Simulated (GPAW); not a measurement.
GdO:

```
Gd O
1.0
     2.80181    0.00000    0.00000
     0.00000    2.80181    0.00000
     0.00000    0.00000    2.80181
Gd O
1 1
Direct
  0.00000 0.00000 0.00000
  0.50000 0.50000 0.50000
```

The cell comes from a database or a generator and needn't be the stable form of this composition.

Base run:

* Program: GPAW 26.7.0
* Functional: r2SCAN
* Potentials or basis: GPAW PAW data sets (gpaw-data 1.2.1)
* Cutoff: 600 eV
* Basis: pw
* k mesh: 7 × 7 × 7
* Occupations: gaussian, width 0.05 eV
* Spin: collinear spin, ferromagnetic start
* Starting moments: [7.0, 0.0] μB
* Fixed moment: 7 μB
* Hubbard terms: Gd f U = 7 eV

Its results: pressure 46.3 GPa; net moment 7.00 μB per cell; site moments Gd +6.93; O -0.04 μB.

Q: After a change of settings the same cell gave: pressure 47.9 GPa; net moment 7.34 μB per cell; site moments Gd +7.12; O -0.04 μB. Which change was it?
A. hubbard terms from Gd f U = 7 eV to Gd f U = 5 eV
B. fixed moment from 7 μB to none; hubbard terms from Gd f U = 7 eV to Gd f U = 10 eV
C. fixed moment from 7 μB to none; hubbard terms from Gd f U = 7 eV to Gd f U = 3.5 eV
D. fixed moment from 7 μB to none

A: B.

Caveats: the cutoff is short for stress and forces, so pressures can be off by a GPa or more; one-centre terms of the f shell are cut off; the pressure on the cell as given is tens of GPa; the PAW data sets were made with another functional, which shifts forces and pressure a little; a cell with one magnetic atom can't hold antiferromagnetic order, which such compounds often take; the total moment is fixed, so each spin has its own Fermi level (some runs).

Run times: 8 timed runs behind this (inputs of 2 atoms) needed 47 s to 21 min of wall time each (median 82 s), on one thread of various Intel Xeon processors. The hosts were shared with other jobs.
